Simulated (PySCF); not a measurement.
# SnCl2 (SMILES [Cl][Sn][Cl]) at 6 levels

Wanted: a comparison of 6 runs (M06-2X/STO-6G, PBE/STO-6G, PBE0/STO-6G, MP2/STO-6G, CCSDT(Q)/STO-6G, CISD/STO-6G) of SnCl2. Input form: a Python script.

Program for the calculation: PySCF 2.14.0.

6 further runs of the same task are left out: 2 that didn't finish, 4 set aside as unsound or not needed.

## 1. The system as given

The species is SnCl2 (3 atoms), meant as a singlet with charge 0. SMILES: `[Cl][Sn][Cl]`. One bond was lengthened or shortened from a relaxed shape.

Bond lengths: Sn1–Cl2 2.853 Å, Sn1–Cl3 2.377 Å. Angles: Cl2–Sn1–Cl3 99.5°.

## 2. A single-point energy at M06-2X/STO-6G (run 1)

job.py reads:

```python
from pyscf import gto, dft

molecule = gto.M(
    atom='''
Sn  -0.356613  -0.004788  -1.332680
Cl   1.812600  -0.019020   0.521020
Cl  -2.179033   0.028552   0.193780
''',
    spin=0,
    basis='sto-6g',
    charge=0,
    verbose=3,
    max_memory=1860,
)

mf = dft.RKS(molecule, xc='m06-2x')
mf.conv_tol = 1e-10
mf.grids.level = 5
mf.kernel()
if not mf.converged:
    mf = mf.newton().run(mf.mo_coeff, mf.mo_occ)

etot = mf.e_tot
print('Final energy', etot)
```

Started as:

```
$ OMP_NUM_THREADS=1 python job.py
```

The program printed:

```text
converged SCF energy = -6913.93268024355
Final energy -6913.932680243549
```

Wall time 11 s (1 thread of Intel Xeon Platinum 8375C at 2.90GHz (Ice Lake), shared host); peak memory 0.31 GiB.

## 3. A single-point energy at PBE/STO-6G (run 2)

start.xyz reads:

```xyz
3
Cl2Sn
Sn    -0.356613    -0.004788    -1.332680
Cl     1.812600    -0.019020     0.521020
Cl    -2.179033     0.028552     0.193780
```

calc.py reads:

```python
from pyscf import gto, dft

mol = gto.M(
    atom='start.xyz',
    charge=0,
    verbose=3,
    max_memory=1860,
    basis='sto-6g',
    spin=0,
)

calc0 = dft.RKS(mol)
calc0.xc = 'pbe'
calc0.grids.level = 5
calc0.conv_tol = 1e-10
calc0.kernel()
if not calc0.converged:
    calc0 = calc0.newton().run(calc0.mo_coeff, calc0.mo_occ)

etot = calc0.e_tot
print(f'total energy: {etot:.8f} hartree')
```

Started as:

```
$ OMP_NUM_THREADS=1 python calc.py
```

The program printed:

```text
converged SCF energy = -6912.80053899977
total energy: -6912.80053900 hartree
```

Wall time 9 s (1 thread of Intel Xeon Platinum 8375C at 2.90GHz (Ice Lake), shared host); peak memory 0.31 GiB.

Runs 3 to 5 aren't shown in full; the table further down has their settings and results.

## 4. A single-point energy at CISD/STO-6G (run 6)

run.py reads:

```python
from pyscf import gto, ci

mol = gto.M(
    atom='''
Sn      -0.356613      -0.004788      -1.332680
Cl       1.812600      -0.019020       0.521020
Cl      -2.179033       0.028552       0.193780
''',
    max_memory=1860,
    verbose=4,
    basis='sto-6g',
)

mf = mol.RHF()
mf.conv_tol = 1e-10
mf.kernel()
if not mf.converged:
    mf = mf.newton().run(mf.mo_coeff, mf.mo_occ)

cisd = ci.CISD(mf, frozen=28)
cisd.kernel()
energy = cisd.e_tot
print('E = %.10f Eh' % energy)
```

Started as:

```
$ OMP_NUM_THREADS=1 python run.py
```

The program printed:

```text
PySCF version 2.14.0

[... 55 lines left out ...]
converged SCF energy = -6910.37078693691
[... 1 line left out ...]
******** <class 'pyscf.ci.cisd.RCISD'> ********
CISD nocc = 14, nmo = 17
frozen orbitals 28
max_cycle = 50
direct = 0
conv_tol = 1e-09
max_cycle = 50
max_space = 12
lindep = 0
nroots = 1
Init t2, MP2 energy = -0.0362465560779027
RCISD converged
E(RCISD) = -6910.420914103843  E_corr = -0.05012716693404706
E = -6910.4209141038 Eh
```

Run time: 3.6 s. Hardware: 1 thread of Intel Xeon Platinum 8375C at 2.90GHz (Ice Lake), shared host; peak memory 0.13 GiB.

## 5. All runs side by side

| run | level | integration grid | frozen core orbitals | energy (Eh) | dipole moment (D) of the reference | HOMO energy (eV) | LUMO energy (eV) | wall time |
| --- | --- | --- | --- | --- | --- | --- | --- | --- |
| 1 | M06-2X/STO-6G | 5 | – | -6913.932680 | 4.86 | -6.16 | -0.81 | 11 s |
| 2 | PBE/STO-6G | 5 | – | -6912.800539 | 4.17 | -3.80 | -1.98 | 9 s |
| 3 | PBE0/STO-6G | 5 | – | -6913.216202 | 4.63 | -5.10 | -1.40 | 9.6 s |
| 4 | MP2/STO-6G | – | 28 | -6910.407033 | 5.48 | -7.19 | 1.89 | 3.9 s |
| 5 | CCSDT(Q)/STO-6G | – | 28 | -6910.425104 | 5.48 | -7.19 | 1.89 | 14 s |
| 6 | CISD/STO-6G | – | 28 | -6910.420914 | 5.48 | -7.19 | 1.89 | 3.6 s |

## 6. Outcome

| quantity | value |
| --- | --- |
| run 6: total energy | -6910.42091 Eh |
| run 6: dipole moment (Hartree–Fock density) | 5.48 D |
| run 6: HOMO energy (Hartree–Fock orbitals) | -7.19 eV |
| run 6: LUMO energy (Hartree–Fock orbitals) | 1.89 eV |
| run 6: HOMO–LUMO gap (Hartree–Fock orbitals) | 9.09 eV |
| run 6: correlation energy (28 core orbitals frozen) | -50.1 mEh |

In words: Over runs 1, 2, 3 the dipole moment (its size) runs from 4.17 D (PBE/STO-6G) to 4.86 D (M06-2X/STO-6G). Over runs 1, 2, 3 the HOMO–LUMO gap runs from 1.81 eV (PBE/STO-6G) to 5.35 eV (M06-2X/STO-6G). Totals of different functionals can't be ranked against each other. In runs 1, 2, 3, 4, 5, 6 the basis is minimal, so the values are rough. In runs 1, 2, 3, 4, 5, 6 relativity is left out where basis or elements ask for it. All runs together took 51 s, the longest 14 s.
